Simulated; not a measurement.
# BHLYP/STO-3G run of BOF (fluoro(oxo)borane)

What is the electronic atomisation energy of BOF (fluoro(oxo)borane) at BHLYP/STO-3G? 

Program for the calculation: unnamed code.

53 further runs of the same task are left out: 4 that didn't finish, 49 set aside as unsound or not needed.

## Step 1: The molecule

The species is BOF (3 atoms), meant as a singlet with charge 0. As SMILES, `O=BF`. The shape is that of a PBE0-D4/def2-TZVP optimisation.

Bond lengths: O1–B2 1.206 Å, B2–F3 1.282 Å. Angles: O1–B2–F3 180.0°.

## Step 2: A single-point energy at BHLYP/STO-3G

Input file job.yaml:

```yaml
crystal:
  periodic: [false, false, false]
  atoms:
    - {symbol: O, position_ang: [0.983100, -0.565100, 0.479900]}
    - {symbol: B, position_ang: [0.020300, -0.011600, 0.009900]}
    - {symbol: F, position_ang: [-1.003400, 0.576800, -0.489800]}
basis:
  gaussian: {orbitals: STO-3G}
hamiltonian: {xc: {name: BHLYP}}
accuracy: high
```

On the command line:

```
$ dft run job.yaml --threads 1 --pin off --max-ram 2610MiB --events-out events.jsonl --progress --plain --runs-dir runs
```

The program printed:

```text
Warning: RAYON_NUM_THREADS=1 ignored (pool sized by the plan → 1); use --threads N
Functional definition: BHLYP
  name "BHLYP"
  parameter a = 0.5
  exchange = (1 - a)*b88_x + a*exact_x
  correlation = lyp_c
248 factors; integrals over basis functions are off by at most 3.4e-8 eV
mean field evaluation 1: about -5360.6437 eV, gradient 3.2e1 eV
mean field evaluation 2: about -5354.2840 eV, gradient 6.5e1 eV
mean field evaluation 4: about -5364.0065 eV, gradient 1.5e0 eV
mean field evaluation 8: about -5364.0151 eV, gradient 1.7e-2 eV
mean field evaluation 16: about -5364.0151 eV, gradient 3.5e-8 eV
mean field -5364.01507722 eV, -197.1239182277 hartree, gradient 3.5e-8 eV, S^2 0.000000; 0 other end points of the search recorded, 0 dependent functions left out
reference -5364.01508995 eV, -197.1239186957 hartree; 11, 11 occupied and 4, 4 virtual orbitals, 248 factors
Total energy: -5364.01508995 eV, -197.1239186957 hartree
```

Wall time 0.4 s (1 thread of Intel Xeon Platinum 8488C (Sapphire Rapids), shared host).

## Step 3: The B atom at the same level

Input file run.yaml:

```yaml
crystal:
  periodic: [false, false, false]
  atoms:
    - {symbol: B, position_ang: [0.000000, 0.000000, 0.000000]}
basis:
  gaussian: {orbitals: STO-3G}
accuracy: high
magnetization: {spin_polarized: true, initial_magnetization: 1}
hamiltonian: {xc: {name: BHLYP}}
```

Run the same way, it converges to -24.27395 Eh (log not shown).

## Step 4: The F atom at the same level

Input file run.yaml:

```yaml
basis:
  gaussian:
    orbitals: STO-3G
crystal:
  periodic: [false, false, false]
  atoms:
    - {symbol: F, position_ang: [0.000000, 0.000000, 0.000000]}
magnetization:
  spin_polarized: true
  initial_magnetization: 1
hamiltonian:
  xc: {name: BHLYP}
accuracy: high
```

Run the same way, it converges to -98.27228 Eh (log not shown).

## Step 5: The O atom at the same level

Input file input.yaml:

```yaml
basis:
  gaussian: {orbitals: STO-3G}
crystal:
  periodic: [false, false, false]
  atoms:
    - symbol: O
      position_ang: [0.000000, 0.000000, 0.000000]
magnetization: {spin_polarized: true, initial_magnetization: 2}
hamiltonian: {xc: {name: BHLYP}}
accuracy: high
```

Run the same way, it converges to -74.03523 Eh (log not shown).

## Step 6: Results

At BHLYP/STO-3G:

| quantity | value |
| --- | --- |
| molecule: total energy | -197.12392 Eh |
| B atom: total energy | -24.27395 Eh |
| B atom: ⟨S²⟩ | 0.750 |
| F atom: total energy | -98.27228 Eh |
| F atom: ⟨S²⟩ | 0.750 |
| O atom: total energy | -74.03523 Eh |
| O atom: ⟨S²⟩ | 2.000 |
| electronic atomisation energy | 14.761 eV |

In words: Taking the molecule apart into free atoms costs 14.76 eV (340 kcal/mol), before zero-point energy and without spin-orbit coupling. In a minimal basis such a difference can be off by several eV, whatever the method.
